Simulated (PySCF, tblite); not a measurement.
# C₂H₄Cl₂F₂Ge: geometry, infrared bands and NMR shifts

Wanted: the infrared bands and NMR shifts of C₂H₄Cl₂F₂Ge (`FC[C](Cl)(Cl)[GeH2][F]`), by calculation.

The runs use tblite 0.8.0 and PySCF 2.14.0, with density-fitted response routines of our own; the level of theory stands in each step. All values are computed, except where a source is named. Atoms count from 0, in the outputs and in this text.

## Step 1: The starting structure

11 atoms, charge 0, multiplicity 1; geometry from: force field or distance geometry start.

Bonds of the start (Å): F0–C1 1.38, C1–C2 1.54, C2–Cl3 1.80, C2–Cl4 1.76, C2–Ge5 1.94, Ge5–F6 1.78, C1–H7 1.12, C1–H8 1.08, Ge5–H9 1.54, Ge5–H10 1.55.

## Step 2: Optimising the geometry with GFN2-xTB

What the job is given:

```
{"job": {"kind": "relax", "xc": "GFN2-xTB", "basis": "xTB"}, "charge": 0, "multiplicity": 1}
F     -1.431400    -1.488900     0.056600
C     -1.176800    -0.311400    -0.625500
C     -0.331200     0.651000     0.220400
Cl    -0.025700     2.161400    -0.717900
Cl    -1.099400     1.146600     1.725200
Ge     1.371000    -0.237400     0.479300
F      1.674500    -1.076100    -1.057200
H     -0.611400    -0.606600    -1.543100
H     -2.065900     0.213200    -0.929100
H      1.207300    -1.248100     1.625000
H      2.494600     0.798900     0.740200
```

The run is started by

```bash
$ OMP_NUM_THREADS=1 python probes_run.py task.json out
```

One launch serves the whole session: the jobs run in the order shown.

Standard output:

```text
step      E/eV     max force
  0    -730.38238    1.655
  1    -730.46770    0.977
  2    -730.56372    0.574
  3    -730.59349    0.556
  4    -730.64094    0.419
  5    -730.65666    0.415
  6    -730.67282    0.442
  7    -730.68307    0.277
  8    -730.68890    0.163
  9    -730.69204    0.148
 10    -730.69512    0.188
 11    -730.69902    0.210
 12    -730.70372    0.212
 13    -730.70814    0.193
 14    -730.71167    0.158
 15    -730.71460    0.147
 16    -730.71732    0.152
 17    -730.72016    0.176
 18    -730.72299    0.180
 19    -730.72545    0.151
 20    -730.72785    0.132
 21    -730.73068    0.166
 22    -730.73396    0.209
 23    -730.73750    0.207
 24    -730.74110    0.164
 25    -730.74462    0.151
 26    -730.74775    0.167
 27    -730.74971    0.133
 28    -730.75065    0.083
 29    -730.75140    0.082
 30    -730.75206    0.099
 31    -730.75266    0.101
 32    -730.75310    0.056
 33    -730.75338    0.028
 34    -730.75348    0.031
 35    -730.75376    0.044
 36    -730.75399    0.055
 37    -730.75426    0.045
 38    -730.75447    0.044
 39    -730.75468    0.053
 40    -730.75496    0.050
 41    -730.75530    0.056
 42    -730.75558    0.041
 43    -730.75575    0.031
 44    -730.75583    0.026
 45    -730.75590    0.022
 46    -730.75597    0.020
 47    -730.75602    0.016
 48    -730.75605    0.016
 49    -730.75608    0.018
 50    -730.75614    0.021
 51    -730.75622    0.026
 52    -730.75630    0.023
 53    -730.75635    0.022
 54    -730.75639    0.020
 55    -730.75644    0.023
 56    -730.75652    0.034
 57    -730.75660    0.038
 58    -730.75669    0.031
 59    -730.75677    0.028
 60    -730.75689    0.048
 61    -730.75706    0.061
 62    -730.75726    0.049
 63    -730.75737    0.020
 64    -730.75742    0.018
 65    -730.75744    0.016
 66    -730.75746    0.018
 67    -730.75748    0.010
 68    -730.75748    0.006
```

Hardware: 1 thread of Arm Neoverse N1, shared host.

Relaxation path: (not every step is listed)

```csv
step,energy from step 0 (eV),largest force (eV/Å)
0,0.0000,1.6554
1,-0.0853,0.9767
2,-0.1813,0.5741
3,-0.2111,0.5559
4,-0.2586,0.4188
5,-0.2743,0.4151
6,-0.2904,0.4425
7,-0.3007,0.2772
8,-0.3065,0.1633
13,-0.3258,0.1930
18,-0.3406,0.1798
23,-0.3551,0.2073
28,-0.3683,0.0829
33,-0.3710,0.0275
38,-0.3721,0.0445
43,-0.3734,0.0313
48,-0.3737,0.0163
53,-0.3740,0.0224
58,-0.3743,0.0305
63,-0.3750,0.0203
64,-0.3750,0.0179
65,-0.3751,0.0164
66,-0.3751,0.0183
67,-0.3751,0.0105
68,-0.3751,0.0060
```

Close pairs (by a distance rule), those that changed most:

```
   bond  before (Å)  after (Å)  change (Å)
 C2–Ge5       1.937      2.010      +0.072
Ge5–H10       1.551      1.500      -0.051
 Ge5–H9       1.537      1.496      -0.040
 C2–Cl3       1.804      1.765      -0.040
 Ge5–F6       1.777      1.744      -0.032
  C1–C2       1.535      1.510      -0.025
  C1–H7       1.118      1.094      -0.024
 C2–Cl4       1.761      1.779      +0.018
```

The final coordinates are the input of the step that follows.

## Step 3: Infrared spectrum with GFN2-xTB

What the job is given:

```
{"job": {"kind": "ir", "xc": "GFN2-xTB", "basis": "xTB"}, "charge": 0, "multiplicity": 1}
F     -1.142236    -1.479281    -0.003303
C     -1.254503    -0.258949    -0.632955
C     -0.309714     0.681144     0.076298
Cl     0.073000     2.056914    -0.960440
Cl    -1.047914     1.275117     1.581876
Ge     1.382035    -0.263919     0.609408
F      1.933237    -0.935321    -0.903029
H     -0.935959    -0.407177    -1.668989
H     -2.302387     0.049577    -0.582943
H      1.164887    -1.448934     1.496662
H      2.444979     0.733500     0.961452
```

Standard output:

```text
mode    cm-1     km/mol
  1      49.8      4.24
  2      73.4      3.29
  3      84.2      6.30
  4     135.0      5.23
  5     160.1      6.80
  6     189.5     21.53
  7     248.9      1.11
  8     277.6      6.84
  9     388.4     20.14
 10     449.1     32.65
 11     484.5    126.24
 12     509.4     26.18
 13     546.6      9.32
 14     639.0     66.38
 15     657.7     41.33
 16     730.6    132.10
 17     808.2     27.06
 18    1000.3      0.16
 19    1017.3     58.10
 20    1080.2     16.54
 21    1183.2      3.52
 22    1290.0      0.90
 23    1419.2     10.42
 24    1964.7     80.89
 25    2034.4    353.28
 26    2958.1     13.61
 27    2963.3      9.46
```

Which atoms move in the most intense modes:

```csv
cm⁻¹,km/mol,atoms
449,32.6,"H9 20 %, H10 19 %, C2 15 %, C1 14 %"
484,126.2,"F6 73 %, Ge5 20 %"
639,66.4,"H10 49 %, H9 27 %, C2 14 %"
658,41.3,"C2 52 %, H9 12 %"
731,132.1,"H9 50 %, H10 46 %"
1017,58.1,"C1 52 %, F0 34 %"
1965,80.9,"H10 59 %, H9 40 %"
2034,353.3,"H9 59 %, H10 40 %"
```

## Step 4: Shielding tensors: PBE0/pcSseg-1

The job, as its differences from that of step 3:

```diff
@@ -1,2 +1,2 @@
-{"job": {"kind": "ir", "xc": "GFN2-xTB", "basis": "xTB"}, "charge": 0, "multiplicity": 1}
+{"job": {"kind": "nmr", "xc": "PBE0", "basis": "pcSseg-1"}, "charge": 0, "multiplicity": 1}
 F     -1.142236    -1.479281    -0.003303
```

Level: GIAO PBE0/pcSseg-1 NMR shielding, non-relativistic, gas phase.

Standard output:

```text
coarse grid: 50896 points
cycle   1  E = -3274.4412454120  dE =  9.622e-02  |g| = 1.163e+00  |ddm| = 3.219e+00
cycle   2  E = -3274.1510276380  dE =  2.902e-01  |g| = 1.747e+00  |ddm| = 1.816e+00
cycle   3  E = -3274.5867006715  dE = -4.357e-01  |g| = 2.535e-01  |ddm| = 1.307e+00
cycle   4  E = -3274.5961513326  dE = -9.451e-03  |g| = 7.519e-02  |ddm| = 2.022e-01
cycle   5  E = -3274.5967938914  dE = -6.426e-04  |g| = 1.445e-02  |ddm| = 5.269e-02
cycle   6  E = -3274.5968271413  dE = -3.325e-05  |g| = 5.698e-03  |ddm| = 1.572e-02
cycle   7  E = -3274.5968338002  dE = -6.659e-06  |g| = 1.099e-03  |ddm| = 5.815e-03
final grid: 103648 points
cycle   8  E = -3274.5968124460  dE =  1.893e-07  |g| = 1.602e-03  |ddm| = 2.463e-03
cycle   9  E = -3274.5968116483  dE =  7.977e-07  |g| = 2.565e-03  |ddm| = 3.278e-03
cycle  10  E = -3274.5968129500  dE = -1.302e-06  |g| = 1.508e-04  |ddm| = 2.034e-03
cycle  11  E = -3274.5968129540  dE = -4.024e-09  |g| = 3.784e-05  |ddm| = 1.530e-04
cycle  12  E = -3274.5968129543  dE = -2.819e-10  |g| = 6.219e-06  |ddm| = 3.120e-05
converged SCF energy = -3274.5968129543

GIAO shielding tensors (ppm)
atom      isotropic    diamagn.    paramagn.     s11        s22        s33       span
  0 F      388.076     473.480     -85.404    325.333    381.187    457.709    132.376
  1 C       91.957     239.548    -147.591     66.708     79.218    129.945     63.237
  2 C      100.414     248.214    -147.800     73.285    110.143    117.814     44.529
  3 Cl     691.491    1146.235    -454.744    408.308    673.654    992.510    584.202
  4 Cl     688.494    1146.352    -457.858    445.412    610.479   1009.591    564.178
  5 Ge    1339.853    2752.851   -1412.998   1227.758   1366.491   1425.311    197.552
  6 F      405.484     475.686     -70.201    360.683    392.932    462.838    102.155
  7 H       26.430      27.874      -1.443     22.806     26.975     29.509      6.703
  8 H       26.544      27.487      -0.943     22.758     26.867     30.007      7.249
  9 H       26.026      26.996      -0.970     19.810     21.214     37.054     17.244
 10 H       26.403      27.101      -0.697     20.141     21.762     37.306     17.165
```

Run time: 59 s. Hardware: 1 thread of Arm Neoverse N1, shared host; peak memory 0.76 GiB.

Shifts follow as δ = σ(reference) − σ, with reference shieldings (ppm) from runs at the same level and on the same kind of geometry: 1H TMS 31.72, 13C TMS 186.9, 19F CFCl3 170.9, 73Ge GeMe4 1331, 35Cl HCl 950. The references are single molecules in the gas phase, so shifts against H2O, NH3, PH3, H3PO4 or CFCl3 are not on the usual liquid scales and can be off by tens of ppm. Atoms listed in one row are averaged.

```csv
atoms,environment,σ (ppm),δ (ppm)
C1,sp3 CH2 bonded to F,92.0,95.0
C2,fully substituted sp3 carbon bonded to 2 Cl and Ge,100.4,86.5
"H9, H10","hydrogen on a germanium bonded to C, F",26.21,5.50
"H7, H8",hydrogen on an sp3 CH2 bonded to F,26.49,5.23
F0,fluorine on an sp3 carbon,388.1,-217.1
F6,fluorine bonded to Ge,405.5,-234.5
"Cl3, Cl4",chlorine bonded to C,690,260
Ge5,"germanium bonded to C, F, 2 H",1340,-9
```

Charges from the same density, by scheme (e):

```
   atoms  Mulliken    IAO  Hirshfeld  ESP fit
      F0     -0.33  -0.31      -0.09    -0.14
      C1      0.34   0.03       0.01    -0.08
      C2     -0.71  -0.23      -0.02    -0.50
Cl3, Cl4      0.00  -0.05      -0.03     0.04
     Ge5      0.89   0.97       0.42     0.53
      F6     -0.50  -0.54      -0.26    -0.29
```

Mayer bond orders: F0–C1 0.88, C1–C2 0.89, C2–Cl3 1.04, C2–Cl4 1.00, C2–Ge5 0.67, Ge5–F6 0.79.

Orbitals, density, ELF and potential are computed afterwards from the orbital file.

Frontier orbitals at PBE0/pcSseg-1, with the share of their density that lies nearest to each atom:

```csv
orbital,energy (eV),lies on
HOMO,-8.49,"Cl3, Cl4 about 27 % each; C2 19 %; Ge5 9 %"
LUMO,-0.40,Cl4 26 %; C2 24 %; Cl3 12 %
```

ELF in a plane through or near 5 of the atoms.

Ten even steps from '0' (0.00) to '9' (1.00):
```
0000000000000000000000000000
0000000000000000000000000000
0000000000000000000000000000
0000000000000000000000000000
0000001100000010000000000000
0000269950000011000000000000
0001899993001233100000000000
0004999996224544410000000000
0004999972139763742689610000
0001789726618946967999950000
0000124335634656624999950000
0000001213312102312899720000
0000000122210035653111000000
0000000000000167763000000000
0000000000000046764100000000
0000000000000012332000000000
0000000000000000000000000000
0000000000000000000000000000
0000000000000000000000000000
0000000000000000000000000000
```
The map spans 10.3 Å across and 8.9 Å up, centred on the molecule. Atoms in the plane (x, y in Å): C1 (1.4, -0.4), C2 (0.3, 0.7), Ge5 (-1.5, -0.1), H8 (2.4, -0.1), H10 (-2.6, 0.9).

On the surface of density 0.002 e/bohr³ the electrostatic potential runs from -1.25 V near F6 to 1.65 V near H9.

## Step 5: Summary of results

| quantity | value |
| --- | --- |
| strongest single infrared mode (GFN2-xTB) | 2034 cm⁻¹, 353 km/mol |
| zero-point energy (GFN2-xTB) | 33.4 kcal/mol |
| 13C shifts against TMS (PBE0/pcSseg-1) | 95.0, 86.5 ppm |
| 1H shifts against TMS (PBE0/pcSseg-1, means over atoms taken as alike) | 5.50, 5.23 ppm |
| 19F shifts against CFCl3 (PBE0/pcSseg-1) | -217.1, -234.5 ppm |
| 35Cl shifts against HCl (PBE0/pcSseg-1, means over atoms taken as alike) | 260 ppm |
| 73Ge shifts against GeMe4 (PBE0/pcSseg-1) | -9 ppm |
| surface potential, least and greatest | -1.25 V and 1.65 V |

In words: Over 68 steps the energy fell by 0.375 eV; of the close pairs, C2–Ge5 changed most, 1.937 to 2.010 Å. No mode is imaginary among the 27: a minimum at this level. The strongest single mode, at 2034 cm⁻¹, moves mainly H9 and H10. Unscaled tight-binding wavenumbers are off by several per cent, some by more. Its intensities can rank the bands wrongly. C2 stands next to heavy halogen, whose spin-orbit shielding this run leaves out, so the computed shift lies too far downfield, most of all for carbon beside Br or I. At PBE0/pcSseg-1: Shielding is most anisotropic at Cl3, Cl4 (span 574 ppm, paramagnetic term -456 ppm). By nearest atom (PBE0/pcSseg-1), the HOMO sits on Cl3, Cl4 about 27 % each; C2 19 % and the LUMO on Cl4 26 %; C2 24 %. Spin-orbit coupling is left out, which matters for shieldings and couplings at and beside the heavy atoms.
